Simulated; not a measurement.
# Ta3Al2N5: one candidate of a structure search, part 2 of 4

Where does this trial cell of Ta3Al2N5 go when cell and atoms are let free?

DFT PBE, scalar-relativistic, plane waves, PAW. Earlier steps stand in the parts before.

### Step 4. Rough relaxation on the coarse mesh

The input, input.yaml:

```yaml
crystal:
  lattice:
    - [3.15102416, 0.0, 0.0]
    - [-1.57551208, 2.72886697, 0.0]
    - [0.0, 0.0, 15.46018732]
  atoms:
    - { symbol: Ta, position: [0.33333333, 0.66666667, 0.9] }
    - { symbol: Ta, position: [0.33333333, 0.66666667, 0.1] }
    - { symbol: Ta, position: [0.33333333, 0.66666667, 0.5] }
    - { symbol: Al, position: [0.33333333, 0.66666667, 0.7] }
    - { symbol: Al, position: [0.33333333, 0.66666667, 0.3] }
    - { symbol: "N", position: [0.0, 0.0, 0.6] }
    - { symbol: "N", position: [0.0, 0.0, 0.8] }
    - { symbol: "N", position: [0.0, 0.0, 0.0] }
    - { symbol: "N", position: [0.0, 0.0, 0.2] }
    - { symbol: "N", position: [0.0, 0.0, 0.4] }
basis:
  ecutwfc: 420
kpoints:
  mp_grid: { grid: [6, 6, 1] }
hamiltonian:
  xc: pbe
scf:
  occupations: { method: gaussian, width: 0.1 }
  lower_state_search: "off"
output:
  forces: true
  stress: true
  eigenvalues: true
relax:
  adjacent_minimum: "off"
  f_tol: 0.04
  max_steps: 70
  cell: { stress_tol: 0.4 }
```

Command:

```console
dft run input.yaml --threads 1 --pin off --max-ram 2560MiB --backend cpu --events-out ev --progress --plain --runs-dir out
```

The log of the run:

```text
Warning: RAYON_NUM_THREADS=1 ignored (pool sized by the plan → 1); use --threads N
Engine: dft, x86_64-unknown-linux-gnu
Pseudopotentials: kind: paw
Pseudopotential: Ta, paw, valence charge 13, recommended cutoff 420 eV (normal), Ta.paw
Pseudopotential: Al, paw, valence charge 3, recommended cutoff 420 eV (normal), Al.paw
Pseudopotential: N, paw, valence charge 5, recommended cutoff 420 eV (normal), N.paw
Functional definition: PBE
  parameter kappa = 0.804
  parameter beta = 0.06672455060314922
  exchange = pbe_x(kappa = kappa, mu = beta*pi^2/3)
  correlation = pbe_c(beta = beta)
Crystal: 10 atoms, lattice volume = 132.938 Å³
Basis set: ecut = 420 eV, 2571 PW (Γ), exchange–correlation on 48×48×216 points (8 copies of the dense FFT grid, shifted against one another)
Bands: 45, of which v1, the nominal top of the filled ones, is band 35 counted from 1 (34 counted from 0)
Symmetry: 12 space group operations
Space group: P-6m2 (ITA 187), of the structure as read, at distance tolerance 5.1e-5 Å
k-points: 7 of 36 (time reversal used)
Non-local potential: Ta, projectors of the file, l = 0: 3, l = 1: 2, l = 2: 2, l = 3: 1
Non-local potential: Al, projectors of the file, l = 0: 2, l = 1: 2, l = 2: 1
Non-local potential: N, projectors of the file, l = 0: 2, l = 1: 2, l = 2: 1
PAW form: soft (Blöchl's): semilocal exchange-correlation on the pseudo side does not see the compensation charge
PAW one-centre angular grid: Ta, 590 points (default); XC on 64 Gauss nodes
PAW one-centre angular grid: Al, 110 points (default); XC on 64 Gauss nodes
PAW one-centre angular grid: N, 110 points (default); XC on 64 Gauss nodes
Initial density: superposition of atomic densities (neutral atoms: chi_scale 0, normalization atom), corrected by the library's trained network
Initial wavefunctions: pseudopotential atomic-orbital guess
Functional: x = pbe(κ = 0.804, μ = 0.2195149727645171), c = pbe(β = 0.06672455060314922)
SCF iter   1: F=—  HF=-32795.386603 eV  |F-HF|=—  |Δ(HF+E_count)|=         —  Δρ=7.20e-3  dr2=2.14e-1  ethr=1.77e-3  ⟨swp⟩=5.3  Hψ=1256  notcnv=0  defer=1
preconditioner: auto → Resta (q_TF=auto, 2.452 Å⁻¹)  ε∞=7.7  [insulator: Δε(μ)=0.197 eV  Ē_g=8.409 eV  σ=0.100 eV  W_gap=0.54  n_scr=42 (ndim 8)  ℏωp=21.8 eV  f_vac=0.000  D(μ)=2.45/eV (n_scr^D=8)  ε∞_Penn≈7.7]
SCF iter   2: F=—  HF=-32795.364186 eV  |F-HF|=—  |Δ(HF+E_count)|=   2.24e-2  Δρ=3.78e-3  dr2=4.32e-2  ethr=3.06e-4  ⟨swp⟩=1.0  Hψ=371  notcnv=0  defer=1
SCF iter   3: F=—  HF=-32795.359621 eV  |F-HF|=—  |Δ(HF+E_count)|=   4.57e-3  Δρ=6.96e-4  dr2=7.82e-4  ethr=6.18e-5  ⟨swp⟩=2.0  Hψ=374  notcnv=0  defer=1
SCF iter   4: F=—  HF=-32795.359612 eV  |F-HF|=—  |Δ(HF+E_count)|=   8.78e-6  Δρ=2.29e-4  dr2=1.68e-4  ethr=1.12e-6  ⟨swp⟩=2.0  Hψ=422  notcnv=0  defer=1
SCF iter   5: F=—  HF=-32795.359601 eV  |F-HF|=—  |Δ(HF+E_count)|=   1.14e-5  Δρ=6.24e-5  dr2=6.21e-6  ethr=2.40e-7  ⟨swp⟩=2.0  Hψ=394  notcnv=0  defer=1
SCF iter   6: F=—  HF=-32795.359566 eV  |F-HF|=—  |Δ(HF+E_count)|=   3.47e-5  Δρ=1.29e-5  dr2=3.96e-7  ethr=8.87e-9  ⟨swp⟩=2.1  Hψ=435  notcnv=0  defer=4
SCF iter   7: F=-32795.359566 eV  HF=-32795.359566 eV  |F-HF|=2.73e-8  |Δ(HF+E_count)|=   6.62e-8  Δρ=4.45e-6  dr2=4.77e-8  ethr=1.43e-10  ⟨swp⟩=10.3  Hψ=1348  notcnv=0
SCF 1 converged in 7 iterations: F = -32795.359566 eV  dr2 = 4.77e-8
relax step   1: F+E_penalty+E_count = -32795.35956602 eV  Δ(F+E_penalty+E_count) = +0.000e0 eV  max|allowed force component| = 5.629e-1 eV/Å  Δτ_max = 0.0000 Å  P = -40.990 GPa  Ω = 132.938 Å³  (7 SCF iters, dr2 threshold 1.00e-7 eV, accepted)
Crystal: 10 atoms, lattice volume = 118.404 Å³
Basis set: ecut = 420 eV, 2293 PW (Γ), exchange–correlation on 48×48×216 points (8 copies of the dense FFT grid, shifted against one another)
Initial density: handed on by an earlier stage of this run
Initial wavefunctions: those handed on with the density
iter 1 solved again at ethr=1.46e-3 eV; its pass at ethr=3.10e-3 eV (dr2=1.02e0 eV) is discarded
SCF iter   1: F=—  HF=-32798.910201 eV  |F-HF|=—  |Δ(HF+E_count)|=         —  Δρ=1.38e-2  dr2=1.01e0  ethr=1.46e-3  ⟨swp⟩=1.3  Hψ=1645  notcnv=0
preconditioner: auto → Kerker (q_TF=auto, 2.499 Å⁻¹)  [metal: Δε(μ)=0.093 eV  Ē_g=9.323 eV  σ=0.100 eV  W_gap=0.41  n_scr=28 (ndim 8)  ℏωp=23.1 eV  f_vac=0.000  D(μ)=2.40/eV (n_scr^D=8)]
SCF iter   2: F=—  HF=-32798.818846 eV  |F-HF|=—  |Δ(HF+E_count)|=   9.14e-2  Δρ=6.59e-3  dr2=5.27e-1  ethr=1.44e-3  ⟨swp⟩=1.7  Hψ=322  notcnv=0
preconditioner: auto → Resta (q_TF=auto, 2.499 Å⁻¹)  ε∞=7.2  [insulator: Δε(μ)=0.133 eV  Ē_g=9.299 eV  σ=0.100 eV  W_gap=0.51  n_scr=28 (ndim 8)  ℏωp=23.1 eV  f_vac=0.000  D(μ)=2.30/eV (n_scr^D=8)  ε∞_Penn≈7.2]
SCF iter   3: F=—  HF=-32798.757278 eV  |F-HF|=—  |Δ(HF+E_count)|=   6.16e-2  Δρ=1.77e-3  dr2=1.62e-2  ethr=7.52e-4  ⟨swp⟩=3.3  Hψ=424  notcnv=0
SCF iter   4: F=—  HF=-32798.756101 eV  |F-HF|=—  |Δ(HF+E_count)|=   1.18e-3  Δρ=7.51e-4  dr2=6.02e-4  ethr=2.31e-5  ⟨swp⟩=2.0  Hψ=430  notcnv=0  defer=1
SCF iter   5: F=—  HF=-32798.756107 eV  |F-HF|=—  |Δ(HF+E_count)|=   5.94e-6  Δρ=1.97e-4  dr2=6.86e-5  ethr=8.60e-7  ⟨swp⟩=2.0  Hψ=434  notcnv=0  defer=1
SCF iter   6: F=—  HF=-32798.756104 eV  |F-HF|=—  |Δ(HF+E_count)|=   3.43e-6  Δρ=5.57e-5  dr2=4.58e-6  ethr=9.80e-8  ⟨swp⟩=2.0  Hψ=431  notcnv=0  defer=1
SCF iter   7: F=-32798.756103 eV  HF=-32798.756104 eV  |F-HF|=2.15e-7  |Δ(HF+E_count)|=   3.47e-7  Δρ=1.57e-5  dr2=3.63e-7  ethr=1.43e-9  ⟨swp⟩=13.3  Hψ=1406  notcnv=0
SCF 2 converged in 7 iterations: F = -32798.756103 eV  dr2 = 3.63e-7
relax step   2: F+E_penalty+E_count = -32798.75610331 eV  Δ(F+E_penalty+E_count) = -3.397e0 eV  max|allowed force component| = 5.835e-1 eV/Å  Δτ_max = 0.0148 Å  P = -27.571 GPa  Ω = 118.404 Å³  energy of the carried Pulay correction = +3.715e-2 eV  (7 SCF iters, dr2 threshold 1.00e-6 eV, accepted)
Crystal: 10 atoms, lattice volume = 104.941 Å³
Basis set: ecut = 420 eV, 2027 PW (Γ), exchange–correlation on 48×48×216 points (8 copies of the dense FFT grid, shifted against one another)
iter 1 solved again at ethr=1.17e-3 eV; its pass at ethr=3.10e-3 eV (dr2=8.17e-1 eV) is discarded
SCF iter   1: F=—  HF=-32800.691753 eV  |F-HF|=—  |Δ(HF+E_count)|=         —  Δρ=1.81e-2  dr2=8.01e-1  ethr=1.17e-3  ⟨swp⟩=1.3  Hψ=1659  notcnv=0
preconditioner: auto → Resta (q_TF=auto, 2.550 Å⁻¹)  ε∞=6.7  [insulator: Δε(μ)=0.333 eV  Ē_g=10.310 eV  σ=0.100 eV  W_gap=0.83  n_scr=28 (ndim 8)  ℏωp=24.6 eV  f_vac=0.000  D(μ)=1.18/eV (n_scr^D=6)  ε∞_Penn≈6.7]
SCF iter   2: F=—  HF=-32800.552591 eV  |F-HF|=—  |Δ(HF+E_count)|=   1.39e-1  Δρ=8.08e-3  dr2=2.01e-1  ethr=1.14e-3  ⟨swp⟩=3.3  Hψ=433  notcnv=0
SCF iter   3: F=—  HF=-32800.513473 eV  |F-HF|=—  |Δ(HF+E_count)|=   3.91e-2  Δρ=1.97e-3  dr2=4.59e-3  ethr=2.88e-4  ⟨swp⟩=2.9  Hψ=494  notcnv=0
SCF iter   4: F=—  HF=-32800.513077 eV  |F-HF|=—  |Δ(HF+E_count)|=   3.96e-4  Δρ=5.59e-4  dr2=3.49e-4  ethr=6.55e-6  ⟨swp⟩=2.0  Hψ=448  notcnv=0
SCF iter   5: F=—  HF=-32800.513154 eV  |F-HF|=—  |Δ(HF+E_count)|=   7.72e-5  Δρ=1.57e-4  dr2=2.65e-5  ethr=4.99e-7  ⟨swp⟩=2.0  Hψ=373  notcnv=0
SCF iter   6: F=—  HF=-32800.513152 eV  |F-HF|=—  |Δ(HF+E_count)|=   2.17e-6  Δρ=4.14e-5  dr2=2.26e-6  ethr=3.79e-8  ⟨swp⟩=2.0  Hψ=434  notcnv=0
SCF iter   7: F=-32800.513152 eV  HF=-32800.513152 eV  |F-HF|=3.38e-8  |Δ(HF+E_count)|=   7.47e-8  Δρ=7.61e-6  dr2=7.78e-8  ethr=1.43e-9  ⟨swp⟩=10.6  Hψ=1393  notcnv=0
SCF 3 converged in 7 iterations: F = -32800.513152 eV  dr2 = 7.78e-8
relax step   3: F+E_penalty+E_count = -32800.51315180 eV  Δ(F+E_penalty+E_count) = -1.757e0 eV  max|allowed force component| = 1.011e0 eV/Å  Δτ_max = 0.0679 Å  P = -4.442 GPa  Ω = 104.941 Å³  energy of the carried Pulay correction = +7.562e-2 eV  (7 SCF iters, dr2 threshold 1.00e-6 eV, accepted)
[... 12 lines left out ...]
relax step   4: F+E_penalty+E_count = -32800.58631228 eV  Δ(F+E_penalty+E_count) = -7.316e-2 eV  max|allowed force component| = 5.981e-1 eV/Å  Δτ_max = 0.1340 Å  P = +4.324 GPa  Ω = 100.785 Å³  energy of the carried Pulay correction = +8.840e-2 eV  (6 SCF iters, dr2 threshold 1.00e-6 eV, accepted)
[... 11 lines left out ...]
relax step   5: F+E_penalty+E_count = -32800.65712963 eV  Δ(F+E_penalty+E_count) = -7.082e-2 eV  max|allowed force component| = 1.340e-1 eV/Å  Δτ_max = 0.0479 Å  P = -0.208 GPa  Ω = 102.613 Å³  energy of the carried Pulay correction = +8.273e-2 eV  (6 SCF iters, dr2 threshold 1.00e-6 eV, accepted)
[... 12 lines left out ...]
relax step   6: F+E_penalty+E_count = -32800.65756273 eV  Δ(F+E_penalty+E_count) = -4.331e-4 eV  max|allowed force component| = 4.436e-2 eV/Å  Δτ_max = 0.0055 Å  P = -0.001 GPa  Ω = 102.547 Å³  energy of the carried Pulay correction = +8.293e-2 eV  (6 SCF iters, dr2 threshold 1.00e-6 eV, accepted)
[... 13 lines left out ...]
relax step   7: F+E_penalty+E_count = -32800.65835064 eV  Δ(F+E_penalty+E_count) = -7.879e-4 eV  max|allowed force component| = 3.739e-3 eV/Å  Δτ_max = 0.0019 Å  P = +0.028 GPa  Ω = 102.553 Å³  energy of the carried Pulay correction = +8.291e-2 eV  (6 SCF iters, dr2 threshold 1.00e-6 eV, accepted)
[... 12 lines left out ...]
relax step   8: F+E_penalty+E_count = -32800.63542195 eV  Δ(F+E_penalty+E_count) = +2.293e-2 eV  max|allowed force component| = 3.499e-3 eV/Å  Δτ_max = 0.0000 Å  P = -0.460 GPa  Ω = 102.553 Å³  stress off target by 4.69e-1 GPa  SCF on the basis re-selected at this cell (its energy is not comparable with the rows above)  (6 SCF iters)
[... 13 lines left out ...]
relax step   9: F+E_penalty+E_count = -32800.63614317 eV  Δ(F+E_penalty+E_count) = -7.212e-4 eV  max|allowed force component| = 6.430e-4 eV/Å  Δτ_max = 0.0006 Å  P = +0.004 GPa  Ω = 102.385 Å³  energy of the carried Pulay correction = +4.793e-4 eV  (6 SCF iters, dr2 threshold 5.50e-7 eV, accepted)
iter 1 solved again at ethr=4.83e-8 eV; its pass at ethr=3.10e-3 eV (dr2=3.38e-5 eV) is discarded
SCF iter   1: F=—  HF=-32800.634983 eV  |F-HF|=—  |Δ(HF+E_count)|=         —  Δρ=2.01e-5  dr2=6.30e-8  ethr=4.83e-8  ⟨swp⟩=3.4  Hψ=2106  notcnv=0
preconditioner: auto → Resta (q_TF=auto, 2.561 Å⁻¹)  ε∞=6.7  [insulator: Δε(μ)=0.290 eV  Ē_g=10.446 eV  σ=0.100 eV  W_gap=0.83  n_scr=28 (ndim 8)  ℏωp=24.9 eV  f_vac=0.000  D(μ)=1.18/eV (n_scr^D=6)  ε∞_Penn≈6.7]
SCF iter   2: F=—  HF=-32800.635111 eV  |F-HF|=—  |Δ(HF+E_count)|=   1.28e-4  Δρ=1.02e-5  dr2=1.19e-8  ethr=8.99e-11  ⟨swp⟩=2.6  Hψ=564  notcnv=0
iter 3 did not close the SCF: its close was put off for the readings that it lacked (scf_convergence_deferred on its scf_iter line)
SCF iter   3: F=-32800.635111 eV  HF=-32800.635111 eV  |F-HF|=1.46e-9  |Δ(HF+E_count)|=   4.60e-8  Δρ=1.88e-6  dr2=5.87e-10  ethr=1.71e-11  ⟨swp⟩=2.0  Hψ=468  notcnv=0
iter 4 did not close the SCF: its close was put off for the readings that it lacked (scf_convergence_deferred on its scf_iter line)
SCF iter   4: F=-32800.635111 eV  HF=-32800.635111 eV  |F-HF|=1.46e-11  |Δ(HF+E_count)|=   1.57e-9  Δρ=1.93e-7  dr2=1.39e-11  ethr=1.00e-12  ⟨swp⟩=2.0  Hψ=458  notcnv=0
iter 5 did not close the SCF: its close was put off for the readings that it lacked (scf_convergence_deferred on its scf_iter line)
SCF iter   5: F=-32800.635111 eV  HF=-32800.635111 eV  |F-HF|=7.28e-12  |Δ(HF+E_count)|=  7.28e-12  Δρ=4.91e-8  dr2=2.18e-12  ethr=1.00e-12  ⟨swp⟩=1.0  Hψ=315  notcnv=0
iter 6 did not close the SCF: its close was put off for the readings that it lacked (scf_convergence_deferred on its scf_iter line)
SCF iter   6: F=-32800.635111 eV  HF=-32800.635111 eV  |F-HF|=2.18e-11  |Δ(HF+E_count)|=  1.46e-11  Δρ=1.22e-8  dr2=2.19e-13  ethr=1.00e-12  ⟨swp⟩=1.0  Hψ=315  notcnv=0
SCF iter   7: F=-32800.635111 eV  HF=-32800.635111 eV  |F-HF|=7.28e-12  |Δ(HF+E_count)|=  1.46e-11  Δρ=3.44e-9  dr2=1.63e-14  ethr=1.00e-12  ⟨swp⟩=1.6  Hψ=709  notcnv=0
SCF 10 converged in 7 iterations: F = -32800.635111 eV  dr2 = 1.63e-14
relax step  10: F+E_penalty+E_count = -32800.63511094 eV  Δ(F+E_penalty+E_count) = +1.032e-3 eV  max|allowed force component| = 6.094e-4 eV/Å  Δτ_max = 0.0000 Å  P = -0.004 GPa  Ω = 102.385 Å³  stress off target by 4.52e-3 GPa  SCF on the basis re-selected at this cell (its energy is not comparable with the rows above)  (7 SCF iters)
basis re-selected at this cell: Δ(F+E_penalty+E_count) = +1.032e-3 eV, ΔP = -0.008 GPa vs the last step (what re-selecting the basis moved, of the pressure what is left beyond the Pulay correction that the steps carried, after the strain that the cell walked since its last selection, with what the two solves' SCF thresholds leave and, on support functions, any second-order correction that the steps lacked; it is no measure of the basis error at this ecutwfc). This SCF's stress stands 4.52e-3 GPa from its target on what of the cell is left free (relax.cell.stress_tol is 4.00e-1 GPa) and its largest allowed force component is 6.09e-4 eV/Å (relax.f_tol is 4.00e-2 eV/Å): within both
SCF converged after 7 iterations
Free energy (F): -32800.635111 eV
Harris-Foulkes:  -32800.635111 eV  (|F-HF|=7.28e-12)
Internal energy: -32800.629191 eV  (E = F + TS)
E sigma→0 (E₀):  -32800.632151 eV
Entropy (-TS):   -0.005920 eV (-0.592 meV/atom)
Fermi energy:    17.285423 eV
--- Per-component energies (eV) ---
  E_band       = -179.205188
  E_kinetic    = 1815.191159
  E_local      = -3569.148914  (includes V_loc(G=0)·N_el)
  E_nonlocal   = 287.912105
  E_hartree    = 1396.509523
  E_xc         = -1043.510338
  E_vxc        = -1063.349018  (∫ρ·V_xc dr)
  E_paw        = -26761.241734  (= ΣΔE_a)
  E_vpaw       = -442.830377  (= ΣTr[D̂ρ^β])
  E_aug_tail   = 0.000811  (compensation charges beyond the density's cutoff)
  E_ewald      = -4926.341803
  E_smearing   = -0.005920  (= −TS)
  E_closure    = -0.000000  (closes the sum)
  Σ components = -32800.635111   (vs F -32800.635111, Δ=0.00e0)
--- Forces (eV/Å), atoms counted from 1 ---
  atom   1  Ta     0.00000000     0.00000000    -0.00037073
  atom   2  Ta     0.00000000     0.00000000     0.00037073
  atom   3  Ta    -0.00000000    -0.00000000     0.00000000
  atom   4  Al    -0.00000000    -0.00000000     0.00045739
  atom   5  Al     0.00000000    -0.00000000    -0.00045739
  atom   6  N     -0.00000000    -0.00000000    -0.00060944
  atom   7  N     -0.00000000     0.00000000    -0.00038754
  atom   8  N      0.00000000    -0.00000000     0.00000000
  atom   9  N     -0.00000000    -0.00000000     0.00038754
  atom  10  N     -0.00000000    -0.00000000     0.00060944
  max |Σ_I F_I| component: 2.50e-16 eV/Å
--- Stress (GPa, compression-positive) ---
       -0.004519       0.000000      -0.000000
       -0.000000      -0.004519      -0.000000
       -0.000000      -0.000000      -0.003574
  P = ⅓ Tr σ = -0.0042 GPa (-0.042 kbar)
--- Band table (eV; the first three rows and the last of 7) ---
  k-point 0: bands = ["-51.3418", "-51.3177", "-51.2755", "-18.4221", "-18.1590", "-17.9738", "-17.3887", "-17.3887", "-17.3502", "-17.3502", "-17.3055", "-17.3055", "-1.0803", "-0.4801", "-0.1429", "1.2156", "1.3432", "7.8744", "8.0018", "10.7343", "11.1261", "12.8547", "12.8547", "13.4287", "13.4287", "13.6573", "13.6573", "13.9707", "13.9707", "14.2272", "14.2272", "14.3794", "14.4199", "16.8655", "17.8190", "17.8190", "17.9002", "18.8211", "18.9371", "18.9371", "19.4883", "19.4883", "19.8793", "20.1838", "20.6708"]
  k-point 1: bands = ["-51.3216", "-51.2979", "-51.2556", "-18.3616", "-18.1057", "-17.9285", "-17.6691", "-17.6168", "-17.5782", "-17.4496", "-17.4088", "-17.3650", "-0.5984", "-0.1339", "0.3287", "1.4202", "1.4298", "8.3431", "8.5711", "10.7960", "11.1209", "11.5897", "12.0434", "12.4442", "12.8915", "12.9158", "13.0539", "13.3695", "13.3854", "13.8482", "13.8511", "14.3780", "14.7417", "16.2186", "16.2193", "17.7549", "18.3639", "18.7841", "19.2963", "19.4836", "19.7358", "19.7977", "20.4300", "20.7225", "21.0179"]
  k-point 2: bands = ["-51.2811", "-51.2580", "-51.2155", "-18.2423", "-18.1923", "-18.1236", "-18.0925", "-17.9972", "-17.8337", "-17.5690", "-17.5238", "-17.4818", "0.5146", "0.6545", "1.2089", "1.7314", "1.8628", "8.6494", "8.9228", "9.7654", "9.8203", "9.9556", "11.0697", "11.1510", "11.5246", "12.2267", "12.5051", "12.6186", "13.3319", "13.4954", "13.8272", "14.0467", "14.6013", "15.5420", "15.6840", "18.1264", "18.7825", "20.0551", "20.2491", "20.3590", "20.8123", "20.8215", "21.1465", "21.2634", "21.4019"]
  k-point 6: bands = ["-51.2506", "-51.2279", "-51.1853", "-18.1767", "-18.1429", "-18.0983", "-18.0822", "-18.0686", "-18.0207", "-17.9860", "-17.9150", "-17.7637", "1.3611", "1.3908", "1.7505", "2.2989", "2.5053", "8.9886", "9.1379", "9.2288", "9.8550", "9.9868", "10.3649", "10.4085", "10.4819", "10.4879", "11.2171", "11.5736", "11.6002", "12.1846", "12.9715", "13.6627", "16.5736", "16.6264", "17.0641", "17.5659", "19.3602", "19.8881", "20.0731", "20.4741", "20.4827", "20.8691", "21.6639", "21.8622", "22.3283"]
--- Relaxed structure (8 steps of the walk, 8 accepted, 2 SCFs on fresh bases) ---
  F+E_penalty+E_count = -32800.63511094 eV   max|allowed force component| = 6.094e-4 eV/Å   (the final SCF, on the basis selected at the relaxed cell)
  cell:  # Å, volume = 102.3850 Å³
    - [2.9226837205072216, 0.0, 0.0]
    - [-1.4613418602536108, 2.5311183491864715, 0.0]
    - [0.0, 0.0, 13.8401937473783]
  atoms:
    - { symbol: Ta, position: [0.33333333333333326, 0.6666666666666665, 0.8953649770182392] }
    - { symbol: Ta, position: [0.33333333333333326, 0.6666666666666665, 0.10463502298176058] }
    - { symbol: Ta, position: [0.33333333333333326, 0.6666666666666665, 0.49999999999999994] }
    - { symbol: Al, position: [0.33333333333333326, 0.6666666666666665, 0.6973214255319751] }
    - { symbol: Al, position: [0.33333333333333326, 0.6666666666666665, 0.3026785744680249] }
    - { symbol: N, position: [-1.8503717008154225e-17, 1.8503717008154225e-17, 0.6052275499031587] }
    - { symbol: N, position: [-1.8503717008154225e-17, 1.8503717008154225e-17, 0.7907476850055634] }
    - { symbol: N, position: [-1.8503717008154228e-17, 1.8503717008154225e-17, 3.646690159847703e-20] }
    - { symbol: N, position: [-1.8503717008154225e-17, 1.8503717008154225e-17, 0.20925231499443664] }
    - { symbol: N, position: [-1.8503717008154225e-17, 1.8503717008154225e-17, 0.39477245009684125] }
```

Run time: 93 s. Hardware: 1 thread of Intel Xeon at 2.50GHz (Skylake/Cascade Lake), shared host; peak memory 0.39 GiB.

Relaxation path:

```csv
step,energy from step 1 (eV/cell),largest force component (eV/Å),pressure (GPa),volume (Å³)
1,0.0000,0.5629,-40.99,132.94
2,-3.3965,0.5835,-27.57,118.40
3,-5.1536,1.0115,-4.44,104.94
4,-5.2267,0.5981,4.32,100.79
5,-5.2976,0.1340,-0.21,102.61
6,-5.2980,0.0444,0.00,102.55
7,-5.2988,0.0037,0.03,102.55
8,-5.2759,0.0035,-0.46,102.55
9,-5.2766,0.0006,0.00,102.39
10,-5.2755,0.0006,0.00,102.39
```

Step 1 is the start. Steps 8, 10 each repeat the geometry before them on a plane-wave basis chosen anew, so the energy can jump there without any move.

|  | before | after | change |
| --- | --- | --- | --- |
| a (Å) | 3.151 | 2.923 | -7.2 % |
| b (Å) | 3.151 | 2.923 | -7.2 % |
| c (Å) | 15.460 | 13.840 | -10.5 % |
| volume (Å³/atom) | 13.29 | 10.24 | -23.0 % |
| shortest distance (Å) | 2.387 | 2.115 | -11.4 % |
| space group (0.01 Å) | P-6m2 | P-6m2 | same |

The run keeps the 12 symmetry operations of the start, so it could not have lowered the symmetry.

(Part 2 of 4 ends here.)
